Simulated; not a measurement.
# AlSiH5O3: two torsions

How does the energy of AlH₅O₃Si, SMILES O[SiH](O)[O][AlH2] change over two coordinates at once? A grid of runs gives the map.

Program: an electronic-structure code. Level of theory: RKS PBE-D4/def2-TZVP. These are calculated values, not measurements.

## (1) Starting geometry

SMILES `O[SiH](O)[O][AlH2]`, 10 atoms, charge 0, spin multiplicity 1.

Atoms are counted from 1 here; the program's logs count them from 0.

Bond lengths: O1–Si2 1.673 Å, O1–H6 0.973 Å, Si2–O3 1.666 Å, Si2–O4 1.664 Å, Si2–H7 1.490 Å, O3–H8 0.974 Å, O4–Al5 1.719 Å, Al5–H9 1.594 Å, Al5–H10 1.595 Å. Angles: Si2–O1–H6 114.2°, O1–Si2–O3 107.2°, O1–Si2–O4 108.0°, O1–Si2–H7 113.8°, O3–Si2–O4 113.6°, O3–Si2–H7 105.8°, O4–Si2–H7 108.5°, Si2–O3–H8 114.2°, Si2–O4–Al5 158.4°, O4–Al5–H9 116.1°, O4–Al5–H10 119.4°, H9–Al5–H10 124.5°.

As a file:

```xyz
10
AlH5O3Si
O    -0.83270   -1.35583    1.60757
Si    0.41918   -0.76635    0.66689
O     0.80447   -1.95153   -0.43840
O    -0.08788    0.65584   -0.03209
Al   -0.13333    1.96003   -1.15127
H    -1.45541   -0.67452    1.91506
H     1.67117   -0.49937    1.43031
H     0.04347   -2.47852   -0.74116
H    -1.18079    3.11924   -0.83524
H     0.83502    1.93971   -2.41877
```

This geometry comes from a loose relaxation at PBE in a small basis, which is not shown.

## (3) Setting up the map

- dihedral O1–Si2–O4–Al5: 9 values from −180 to 140 °, periodic
- dihedral O1–Si2–O3–H8: 9 values from −180 to 140 °, periodic

Nothing else is relaxed (all other coordinates rigid). Energies count from the relaxed molecule at the same level. Points are written as (first, second).

(The set-up runs are not shown.)

## (4) The run at (60°, 140°)

input.yaml

```yaml
crystal:
  periodic: [false, false, false]
  atoms:
    - { symbol: O, position_ang: [-0.925141, -1.407315, 1.433523] }
    - { symbol: Si, position_ang: [0.397504, -0.720206, 0.707836] }
    - { symbol: O, position_ang: [0.957873, -1.813661, -0.390805] }
    - { symbol: O, position_ang: [-0.031936, 0.721199, 0.061081] }
    - { symbol: Al, position_ang: [-0.622999, 2.320366, 0.066849] }
    - { symbol: H, position_ang: [-1.531144, -0.793216, 1.875123] }
    - { symbol: H, position_ang: [1.521076, -0.484414, 1.647913] }
    - { symbol: H, position_ang: [1.260053, -1.454084, -1.239291] }
    - { symbol: H, position_ang: [-0.868809, 2.985851, -1.353979] }
    - { symbol: H, position_ang: [-0.867892, 3.047041, 1.458425] }
basis:
  gaussian: { orbitals: def2-TZVP }
hamiltonian:
  xc: pbe
  dispersion: d4
output:
  forces: true
```

Command:

```sh
$ dft run input.yaml --threads 1 --pin off --max-ram 2560MiB --backend cpu --events-out ev --progress --plain --runs-dir out
```

The session goes on with these runs: all other points of the grid.

**Question.** What will these runs give? Wanted: lowest point; highest computed point; dipole moment.

**Answer**, as computed:

| quantity | value |
| --- | --- |
| lowest point | (−140°, 20°), 0.41 kJ/mol |
| highest computed point | (−60°, 140°), 14.3 kJ/mol above the lowest |
| dipole moment (D) | 0.91 at (−100°, −60°) to 2.64 at (20°, 100°); 1.68 at the lowest point |
| time for the whole task | 10 min on 1 thread, shared host |

**Reading.** The lowest computed point is at (−140°, 20°), 0.41 kJ/mol from the relaxed molecule at the same level. Higher local minima lie near (20°, 20°) (3.1 kJ/mol above the lowest at that grid point); (−140°, −140°) (6.4 kJ/mol above the lowest at that grid point); (−20°, −140°) (8.3 kJ/mol above the lowest at that grid point). The highest computed point, (−60°, 140°), lies 14.3 kJ/mol above the lowest. On the interpolated surface the easiest way out of the lowest well to the well at (20°, 20°) passes a barrier of about 3.7 kJ/mol. Round the minimum the valley is somewhat tilted: raising dihedral O1–Si2–O4–Al5 shifts the best value of dihedral O1–Si2–O3–H8 upwards (coupling k₁₂/√(k₁₁k₂₂) about −0.2).

Hardware used for the timed run behind this: one thread of Intel Xeon Platinum 8488C (Sapphire Rapids). The machine was shared with other jobs. The program was a development build.
